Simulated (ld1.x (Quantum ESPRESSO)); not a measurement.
**Tin: generating and testing an ultrasoft potential**

Task: generate the file, and judge it by its errors in other configurations, its logarithmic derivatives, its ghosts and its cutoff.

Program: ld1.x (Quantum ESPRESSO) 7.5. Reference atom: PBE, scalar-relativistic, spherical and spin-unpolarised. All values are calculated.

### Step 1. Starting point

Typed settings, in words:

| Quantity | Value |
| --- | --- |
| element | tin (Sn, Z = 50) |
| type | ultrasoft |
| frozen core | [Ar] 3d10 |
| valence charge | 22 |
| reference configuration | 4s2 4p6 4d10 5s2 5p2 |
| partial waves | 4s (bound): rcut 1.15, rcutus 1.35 bohr; 5s (bound): rcut 1.15, rcutus 1.35 bohr; 4p (bound): rcut 1.15, rcutus 1.35 bohr; 5p (bound): rcut 1.15, rcutus 1.35 bohr; 4d (bound): rcut 0.75, rcutus 1.00 bohr; 4d channel at 1.8 Ry: rcut 0.75, rcutus 1.00 bohr |
| local potential | all-electron potential smoothed inside 1.35 bohr (lloc = -1) |
| core correction | not asked for |
| augmentation charge | built from norm-conserving waves at rcut, not smoothed further |

An earlier all-electron run gives the scale for the radii.

All-electron outer shells of the reference configuration (PBE, scalar-relativistic, ld1.x):

| shell | level (eV) | outermost node (bohr) | outermost maximum (bohr) |
| --- | --- | --- | --- |
| 3p | -698.81 | 0.14 | 0.30 |
| 3d | -473.43 | – | 0.25 |
| 4s | -133.93 | 0.40 | 0.74 |
| 4p | -89.70 | 0.41 | 0.79 |
| 4d | -25.84 | 0.39 | 0.88 |
| 5s | -10.55 | 0.98 | 2.01 |
| 5p | -3.69 | 1.09 | 2.55 |

### Step 2. Generation

Input file Sn.in:

```
 &input
   title='Sn', zed=50., rel=1, dft='PBE', iswitch=3,
   config='[Kr] 4d10 5s2 5p2',
   nld=3, rlderiv=1.50, eminld=-12.0, emaxld=5.0, deld=0.04
 /
 &inputp
   pseudotype=3, tm=.true., lloc=-1, rcloc=1.35,
   nlcc=.false.,
   file_pseudopw='Sn.UPF', file_wfcaegen='ae.wfc', file_wfcncgen='nc.wfc', file_beta='beta', file_chi='chi', file_wfcusgen='us.wfc'
 /
6
4S  1  0   2.00   0.00  1.15  1.35  0.0
5S  2  0   2.00   0.00  1.15  1.35  0.0
4P  2  1   6.00   0.00  1.15  1.35  0.0
5P  3  1   2.00   0.00  1.15  1.35  0.0
4D  3  2  10.00   0.00  0.75  1.00  0.0
4D  3  2   0.00   1.80  0.75  1.00  0.0
 &test
   configts(1)='4s2 4p6 4d10 5s2 5p2'
 /
```

Started as:

```
$ ld1.x < Sn.in > Sn.out
```

Output in Sn.out (without the banner and most projector matrices):

```text
     Program LD1 v.7.5
     --------------------------- All-electron run ----------------------------

     Sn
     scalar relativistic calculation

     atomic number is 50.00
     dft =PBE   lsd =0 sic =0 latt =0  beta=0.20 tr2=1.0E-14
     Exchange-correlation= PBE
                           (   1   4   3   4   0   0   0)
     mesh =1243 r(mesh) = 100.78374 a.u. xmin = -7.00 dx = 0.01250
     1 Ry =  13.60569312 eV, c = 137.03599908

     n l     nl                  e(Ry)          e(Ha)          e(eV)
     1 0     1S 1( 2.00)     -2132.5094     -1066.2547    -29014.2686
     2 0     2S 1( 2.00)      -321.9321      -160.9660     -4380.1088
     2 1     2P 1( 6.00)      -288.9932      -144.4966     -3931.9523
     3 0     3S 1( 2.00)       -62.1247       -31.0624      -845.2497
     3 1     3P 1( 6.00)       -51.3616       -25.6808      -698.8107
     4 0     4S 1( 2.00)        -9.8437        -4.9218      -133.9301
     4 1     4P 1( 6.00)        -6.5928        -3.2964       -89.7001
     3 2     3D 1(10.00)       -34.7961       -17.3980      -473.4246
     4 2     4D 1(10.00)        -1.8991        -0.9496       -25.8391
     5 0     5S 1( 2.00)        -0.7753        -0.3877       -10.5488
     5 1     5P 1( 2.00)        -0.2715        -0.1358        -3.6941

     final scf error:  8.2E-15 reached in  31 iterations

     Etot =  -12354.410875 Ry,   -6177.205437 Ha, -168090.323077 eV

     Ekin =   12899.149735 Ry,    6449.574868 Ha,  175501.872843 eV
     Encl =  -29875.374000 Ry,  -14937.687000 Ha, -406475.170578 eV
     Eh   =    4951.344976 Ry,    2475.672488 Ha,   67366.480290 eV
     Exc  =    -329.531586 Ry,    -164.765793 Ha,   -4483.505633 eV

     normalization and overlap integrals

     s(1S/1S) =  1.000000  <r> =   0.0291  <r2> =    0.0011  r(max) =   0.0188
     s(2S/2S) =  1.000000  <r> =   0.1255  <r2> =    0.0186  r(max) =   0.1054
     s(2P/2P) =  1.000000  <r> =   0.1096  <r2> =    0.0147  r(max) =   0.0853
     s(3S/3S) =  1.000000  <r> =   0.3393  <r2> =    0.1317  r(max) =   0.3090
     s(3P/3P) =  1.000000  <r> =   0.3377  <r2> =    0.1323  r(max) =   0.3013
     s(4S/4S) =  1.000000  <r> =   0.8186  <r2> =    0.7582  r(max) =   0.7412
     s(4P/4P) =  1.000000  <r> =   0.8859  <r2> =    0.8969  r(max) =   0.7890
     s(3D/3D) =  1.000000  <r> =   0.3146  <r2> =    0.1175  r(max) =   0.2498
     s(4D/4D) =  1.000000  <r> =   1.0991  <r2> =    1.4383  r(max) =   0.8829
     s(5S/5S) =  1.000000  <r> =   2.3966  <r2> =    6.5684  r(max) =   2.0147
     s(5P/5P) =  1.000000  <r> =   3.2510  <r2> =   12.4120  r(max) =   2.5548

     ------------------------ End of All-electron run ------------------------

     --------------------- Generating US pseudopotential ---------------------

      Generating local potential from pseudized AE potential:
      Matching radius rcloc =   1.3500

      Local pseudo, rcloc= 1.334 Estimated cut-off energy=    14.11 Ry

      Wfc   4S  rcut= 1.148  Using Troullier-Martins method
      Wfc-us  4S rcutus= 1.334  Estimated cut-off energy=    31.18 Ry

      Wfc   5S  rcut= 1.148  Using Troullier-Martins method
      Wfc-us  5S rcutus= 1.334  Estimated cut-off energy=    62.95 Ry

      Wfc   4P  rcut= 1.148  Using Troullier-Martins method
      Wfc-us  4P rcutus= 1.334  Estimated cut-off energy=    47.70 Ry

      Wfc   5P  rcut= 1.148  Using Troullier-Martins method
      Wfc-us  5P rcutus= 1.334  Estimated cut-off energy=    86.93 Ry

      Wfc   4D  rcut= 0.750  Using Troullier-Martins method
      Wfc-us  4D rcutus= 0.988  Estimated cut-off energy=   115.27 Ry

      Wfc   4D  rcut= 0.750  Using Troullier-Martins method
      Wfc-us  4D rcutus= 0.988  Estimated cut-off energy=   124.65 Ry

     ------------------- End of pseudopotential generation -------------------

     [... the all-electron block is printed once more ...]


     Computing logarithmic derivative in   1.50192

       Warning: n=1, l=0 expected 0 nodes, found 1
       Setting wfc to zero for this iteration
       (This warning will only be printed once per wavefunction)

       Warning: n=2, l=1 expected 0 nodes, found 1
       Setting wfc to zero for this iteration
       (This warning will only be printed once per wavefunction)

     Computing logarithmic derivative in   1.50192
     Computing the partial wave expansion
     R is outside the sphere for l=    0 j= 0.00
     R is outside the sphere for l=    0 j= 0.00
     R is outside the sphere for l=    1 j= 0.00
     R is outside the sphere for l=    1 j= 0.00
     R is outside the sphere for l=    2 j= 0.00
     R is outside the sphere for l=    2 j= 0.00

     ---------------------- Testing the pseudopotential ----------------------

     Sn
     scalar relativistic calculation

     atomic number is 50.00   valence charge is 22.00
     dft =PBE   lsd =0 sic =0 latt =0  beta=0.20 tr2=1.0E-14
     mesh =1243 r(mesh) = 100.78374 xmin = -7.00 dx = 0.01250

     n l     nl             e AE (Ry)        e PS (Ry)    De AE-PS (Ry)
     1 0     4S   1( 2.00)       -9.84368      -10.14536        0.30168  !
     2 1     4P   1( 6.00)       -6.59284       -6.88693        0.29409  !
     3 2     4D   1(10.00)       -1.89914       -2.17742        0.27828  !
     2 0     5S   1( 2.00)       -0.77532       -0.61935       -0.15597  !
     3 1     5P   1( 2.00)       -0.27151       -0.27856        0.00705  !

     eps = 8.3E-15  iter = 33

     Etot =  -12354.410875 Ry,   -6177.205437 Ha, -168090.323077 eV
     Etotps =  -427.667776 Ry,    -213.833888 Ha,   -5818.716524 eV

     Ekin =     178.066800 Ry,      89.033400 Ha,    2422.722238 eV
     Encl =    -894.906099 Ry,    -447.453049 Ha,  -12175.817755 eV
     Ehrt =     353.141008 Ry,     176.570504 Ha,    4804.728185 eV
     Ecxc =     -35.094732 Ry,     -17.547366 Ha,    -477.488157 eV
     Epseu=     -28.874754 Ry,     -14.437377 Ha,    -392.861036 eV

     ---------------------- End of pseudopotential test ----------------------
```

It took 4.8 s on 1 thread, shared host. (Generation and the later configuration tests together.)

All-electron and pseudo partial waves u(r) = r·R(r), from the program's wave files:

| r (bohr) | 4d AE | 4d PS |
| --- | --- | --- |
| 0.068 | -0.1523 | 0.0032 |
| 0.135 | -0.4360 | 0.0238 |
| 0.202 | -0.5431 | 0.0750 |
| 0.270 | -0.4399 | 0.1642 |
| 0.338 | -0.2061 | 0.2882 |
| 0.405 | 0.0701 | 0.4340 |
| 0.473 | 0.3413 | 0.5900 |
| 0.540 | 0.5709 | 0.7351 |
| 0.608 | 0.7546 | 0.8591 |
| 0.675 | 0.8854 | 0.9497 |
| 0.742 | 0.9710 | 1.0070 |
| 0.810 | 1.0186 | 1.0350 |
| 0.878 | 1.0347 | 1.0394 |
| 0.945 | 1.0273 | 1.0276 |
| 1.013 | 1.0023 | 1.0023 |
| 1.080 | 0.9657 | 0.9657 |
| 1.148 | 0.9205 | 0.9205 |
| 1.215 | 0.8711 | 0.8711 |
| 1.283 | 0.8186 | 0.8186 |
| 1.350 | 0.7660 | 0.7660 |
| 1.418 | 0.7131 | 0.7131 |
| 1.485 | 0.6625 | 0.6625 |
| 1.553 | 0.6130 | 0.6130 |
| 1.620 | 0.5666 | 0.5666 |
| 1.688 | 0.5221 | 0.5221 |
| 1.755 | 0.4810 | 0.4810 |

(Continued in part 2 of 2.)
